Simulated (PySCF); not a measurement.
# C₄H₁₀N₂Si₂: a tour of settings

Aim: see how C₄H₁₀N₂Si₂ (`[SiH3]Cc1cncn1[SiH3]`) answers to the choice of functional, basis, grid and SCF options, and what happens with inputs that are wrong on purpose.

Programs: PySCF 2.14.0, with density-fitted response routines of our own. Each step states its level of theory. These are calculated values for one molecule in the gas phase, unless marked as measured. Atoms count from 0, in the outputs and in this text.

### 1 Starting geometry

18 atoms, charge 0, multiplicity 1; geometry from: GFN2-xTB.

Bonds of the start (Å): Si0–C1 1.91, C1–C2 1.48, C2–C3 1.36, C3–N4 1.37, N4–C5 1.29, C5–N6 1.37, N6–Si7 1.75, N6–C2 1.38, Si0–H8 1.46, Si0–H9 1.46, Si0–H10 1.46, C1–H11 1.09, C1–H12 1.09, C3–H13 1.07, C5–H14 1.07, Si7–H15 1.46, Si7–H16 1.46, Si7–H17 1.46.

### 2 Shielding tensors: PBE0/pcSseg-1

What the job is given:

```
{"job": {"kind": "nmr", "xc": "PBE0", "basis": "pcSseg-1"}, "charge": 0, "multiplicity": 1}
Si     2.187781    -0.913669     0.723383
C      0.961514    -0.802865    -0.739079
C      0.151269     0.433021    -0.651463
C      0.435707     1.702989    -1.060277
N     -0.585034     2.547274    -0.725887
C     -1.459187     1.807336    -0.126275
N     -1.083894     0.491512    -0.036449
Si    -2.027104    -0.809572     0.648990
H      1.450154    -0.871933     1.987485
H      2.909905    -2.183591     0.616545
H      3.115148     0.213210     0.649337
H      0.310705    -1.677664    -0.758096
H      1.521786    -0.790100    -1.675074
H      1.300748     2.064048    -1.580358
H     -2.391325     2.157832     0.268282
H     -3.227232    -0.162005     1.166165
H     -2.341943    -1.756882    -0.422684
H     -1.237759    -1.442622     1.703800
```

Method: GIAO PBE0/pcSseg-1 NMR shielding, non-relativistic, gas phase.

Started as:

```sh
$ OMP_NUM_THREADS=1 python probes_run.py task.json out
```

This one command runs all jobs of the session in turn.

What it wrote:

```text
coarse grid: 15920 points
cycle   1  E = -846.2295879943  dE =  1.170e+00  |g| = 4.264e-01  |ddm| = 3.950e+00
cycle   2  E = -846.1775485940  dE =  5.204e-02  |g| = 6.444e-01  |ddm| = 1.156e+00
cycle   3  E = -846.2750384418  dE = -9.749e-02  |g| = 1.240e-01  |ddm| = 7.097e-01
cycle   4  E = -846.2779311262  dE = -2.893e-03  |g| = 4.645e-02  |ddm| = 1.257e-01
cycle   5  E = -846.2783904889  dE = -4.594e-04  |g| = 1.243e-02  |ddm| = 4.895e-02
cycle   6  E = -846.2784203354  dE = -2.985e-05  |g| = 4.728e-03  |ddm| = 1.388e-02
cycle   7  E = -846.2784255246  dE = -5.189e-06  |g| = 7.340e-04  |ddm| = 4.274e-03
final grid: 144392 points
cycle   8  E = -846.3206216272  dE = -3.300e-05  |g| = 6.652e-03  |ddm| = 3.364e-02
cycle   9  E = -846.3206178844  dE =  3.743e-06  |g| = 7.882e-03  |ddm| = 1.442e-02
cycle  10  E = -846.3206324388  dE = -1.455e-05  |g| = 7.765e-04  |ddm| = 7.553e-03
cycle  11  E = -846.3206325510  dE = -1.122e-07  |g| = 2.548e-04  |ddm| = 6.708e-04
cycle  12  E = -846.3206325639  dE = -1.293e-08  |g| = 4.925e-05  |ddm| = 2.132e-04
cycle  13  E = -846.3206325641  dE = -1.944e-10  |g| = 3.692e-05  |ddm| = 6.542e-05
cycle  14  E = -846.3206325644  dE = -2.999e-10  |g| = 5.013e-06  |ddm| = 3.324e-05
converged SCF energy = -846.3206325644

GIAO shielding tensors (ppm)
atom      isotropic    diamagn.    paramagn.     s11        s22        s33       span
  0 Si     417.111     879.898    -462.787    378.747    409.295    463.290     84.543
  1 C      178.071     251.482     -73.410    166.498    172.043    195.673     29.175
  2 C       50.819     258.612    -207.793    -31.207     52.502    131.162    162.368
  3 C       51.601     256.898    -205.297    -24.577     58.984    120.396    144.973
  4 N      -47.355     335.551    -382.906   -268.178   -110.631    236.742    504.920
  5 C       43.588     251.009    -207.421    -32.455     64.295     98.923    131.379
  6 N       93.783     333.211    -239.428     -5.480    103.955    182.874    188.354
  7 Si     407.982     881.698    -473.717    383.854    389.814    450.277     66.423
  8 H       27.838      30.031      -2.193     23.677     27.989     31.849      8.172
  9 H       27.573      28.812      -1.239     24.247     24.848     33.626      9.379
 10 H       27.876      29.649      -1.773     24.107     26.628     32.892      8.784
 11 H       29.566      32.437      -2.871     23.980     29.988     34.730     10.750
 12 H       29.013      30.601      -1.588     24.162     27.354     35.522     11.360
 13 H       24.572      33.826      -9.254     21.623     23.845     28.247      6.624
 14 H       24.609      30.378      -5.769     20.281     25.308     28.237      7.956
 15 H       26.703      29.871      -3.168     22.699     25.784     31.626      8.927
 16 H       26.683      29.964      -3.281     23.061     25.086     31.901      8.840
 17 H       26.617      30.841      -4.224     22.442     26.511     30.898      8.456
```

It took 35 s on 1 thread of Arm Neoverse V2, shared host; peak memory 0.9 GiB.

Shifts follow as δ = σ(reference) − σ, with reference shieldings (ppm) from runs at the same level and on the same kind of geometry: 1H TMS 31.72, 13C TMS 186.9, 29Si TMS 349.2, 15N NH3 267.7. The references are single molecules in the gas phase, so shifts against H2O, NH3, PH3, H3PO4 or CFCl3 are not on the usual liquid scales and can be off by tens of ppm. Atoms listed in one row are averaged.

| atoms | environment | σ (ppm) | δ (ppm) | δ scaled to CDCl3 |
| --- | --- | --- | --- | --- |
| C5 | aromatic CH between two ring heteroatoms | 43.6 | 143.3 | 138.0 |
| C2 | substituted aromatic carbon next to a ring nitrogen | 50.8 | 136.1 | 130.9 |
| C3 | aromatic CH next to a ring nitrogen | 51.6 | 135.3 | 130.2 |
| C1 | sp3 CH2 bonded to Si, on an aromatic ring | 178.1 | 8.9 | 6.7 |
| H13 | hydrogen on an aromatic CH next to a ring nitrogen | 24.57 | 7.15 | 6.84 |
| H14 | hydrogen on an aromatic CH between two ring heteroatoms | 24.61 | 7.11 | 6.81 |
| H15, H16, H17 | hydrogen on a silicon bonded to N | 26.67 | 5.05 | – |
| H8, H9, H10 | hydrogen on a silicon bonded to C | 27.76 | 3.95 | – |
| H11, H12 | hydrogen on an sp3 CH2 bonded to Si, on an aromatic ring | 29.29 | 2.43 | 2.39 |
| Si7 | silicon bonded to N, 3 H | 408.0 | -58.8 | – |
| Si0 | silicon bonded to C, 3 H | 417.1 | -68.0 | – |
| N4 | pyridine-type nitrogen of an azole | -47.4 | 315.1 | – |
| N6 | pyrrole-type ring nitrogen | 93.8 | 173.9 | – |

The scaled column applies a straight-line fit of computed shieldings to shifts measured in CDCl3 (root-mean-square error 0.16 ppm for H, 1.9 ppm for C).

The run also stored atomic charges by several schemes (e):

| atoms | Mulliken | IAO | Hirshfeld | ESP fit |
| --- | --- | --- | --- | --- |
| Si0 | 0.52 | 0.62 | 0.32 | 0.47 |
| C1 | -0.41 | -0.54 | -0.15 | -0.39 |
| C2 | 0.08 | 0.03 | 0.02 | -0.10 |
| C3 | -0.01 | -0.12 | -0.05 | 0.15 |
| N4 | -0.39 | -0.32 | -0.21 | -0.58 |
| C5 | 0.30 | 0.03 | 0.03 | 0.21 |
| N6 | -0.73 | -0.38 | -0.11 | -0.12 |
| Si7 | 0.62 | 0.74 | 0.38 | 0.40 |

Mayer bond orders: Si0–C1 0.89, C1–C2 1.03, C2–C3 1.58, C3–N4 1.32, N4–C5 1.68, C5–N6 1.13, N6–Si7 0.83, N6–C2 1.04.

Ring of atoms C2, C3, N4, C5, N6: NICS(0) -11.5, NICS(1) -10.6, NICS(1)zz -28.1 ppm (means of both faces).

### 3 Ultraviolet spectrum: PBE0/def2-SVPD

Settings changed since step 2:

```diff
@@ -1,2 +1,2 @@
-{"job": {"kind": "nmr", "xc": "PBE0", "basis": "pcSseg-1"}, "charge": 0, "multiplicity": 1}
+{"job": {"kind": "uv", "xc": "PBE0", "basis": "def2-SVPD", "nstates": 6, "ntriplets": 2}, "charge": 0, "multiplicity": 1}
 Si     2.187781    -0.913669     0.723383
```

Method: TDDFT PBE0/def2-SVPD, vertical, gas phase, core orbitals frozen in the response.

What it wrote:

```text
coarse grid: 15920 points
cycle   1  E = -845.8670397119  dE =  1.110e+00  |g| = 4.122e-01  |ddm| = 6.903e+00
cycle   2  E = -845.8102136117  dE =  5.683e-02  |g| = 6.450e-01  |ddm| = 3.121e+00
cycle   3  E = -845.9115110172  dE = -1.013e-01  |g| = 1.170e-01  |ddm| = 2.205e+00
cycle   4  E = -845.9141191532  dE = -2.608e-03  |g| = 4.782e-02  |ddm| = 2.361e-01
cycle   5  E = -845.9146281281  dE = -5.090e-04  |g| = 1.260e-02  |ddm| = 9.558e-02
cycle   6  E = -845.9146616470  dE = -3.352e-05  |g| = 4.524e-03  |ddm| = 2.832e-02
cycle   7  E = -845.9146665114  dE = -4.864e-06  |g| = 7.705e-04  |ddm| = 8.249e-03
final grid: 144392 points
cycle   8  E = -846.0168565637  dE = -3.724e-05  |g| = 6.437e-03  |ddm| = 1.692e-01
cycle   9  E = -846.0168516846  dE =  4.879e-06  |g| = 7.972e-03  |ddm| = 4.091e-02
cycle  10  E = -846.0168673221  dE = -1.564e-05  |g| = 7.529e-04  |ddm| = 2.143e-02
cycle  11  E = -846.0168674401  dE = -1.180e-07  |g| = 2.239e-04  |ddm| = 1.613e-03
cycle  12  E = -846.0168674508  dE = -1.068e-08  |g| = 4.571e-05  |ddm| = 5.668e-04
cycle  13  E = -846.0168674510  dE = -2.462e-10  |g| = 3.552e-05  |ddm| = 1.759e-04
cycle  14  E = -846.0168674513  dE = -2.883e-10  |g| = 4.544e-06  |ddm| = 6.664e-05
converged SCF energy = -846.0168674513

Static polarisability (au): isotropic 110.492, principal 86.481 117.193 127.803

Singlet excitations
state   eV       nm        f      main configurations
  1   5.2069    238.1   0.00193   H->L 0.99
  2   5.7932    214.0   0.00087   H->L+2 0.89, H->L+3 0.09
  3   5.8381    212.4   0.12697   H->L+1 0.71, H->L+3 0.21
  4   5.9553    208.2   0.12486   H->L+3 0.65, H->L+1 0.25
  5   6.1274    202.3   0.02635   H->L+4 0.92
  6   6.2763    197.5   0.00441   H->L+5 0.90

Triplet excitations (Tamm-Dancoff, eV): 4.1929 5.1546
```

It took 58 s on 1 thread of Arm Neoverse V2, shared host; peak memory 1 GiB.

The orbitals next to the gap, with their largest atomic shares:

| orbital | eV | atoms |
| --- | --- | --- |
| HOMO−3 | -9.73 | Si0 36 %, H8 28 %, H10 12 % |
| HOMO−2 | -8.11 | N6 32 %, N4 28 %, C3 13 % |
| HOMO−1 | -7.68 | N4 66 %, C3 10 %, C5 9 % |
| HOMO | -6.32 | C2 24 %, C3 22 %, C5 19 % |
| LUMO | -0.09 | Si7 34 %, H15 9 %, H16 9 % |
| LUMO+1 | 0.26 | C5 15 %, C2 14 %, N6 13 % |
| LUMO+2 | 0.34 | Si7 38 %, Si0 12 %, H17 10 % |

With each of the 6 states as a Gaussian band of 0.4 eV half-width at 1/e, the curve within the window shown has maxima at 210 nm (ε 11,000) L/(mol cm). Beyond the last state computed it falls off for lack of states. The curve at chosen wavelengths:

```csv
nm,ε (L/mol/cm)
189,1030
192,2005
195,3455
199,5983
202,7986
205,9665
208,10676
211,10833
215,9780
218,8332
221,6650
224,5001
227,3564
231,2111
234,1364
237,858
240,531
243,328
247,175
250,113
253,74
256,50
259,34
263,21
266,14
269,9
```

Ground-state properties from the same run:

| property | computed |
| --- | --- |
| dipole moment (D) | 3.58 |
| polarisability (Å³) | 16.37 |
| HOMO–LUMO gap (eV) | 6.23 |
| −ε(HOMO) (eV) | 6.32 |

(Part 1 of 2 ends here.)
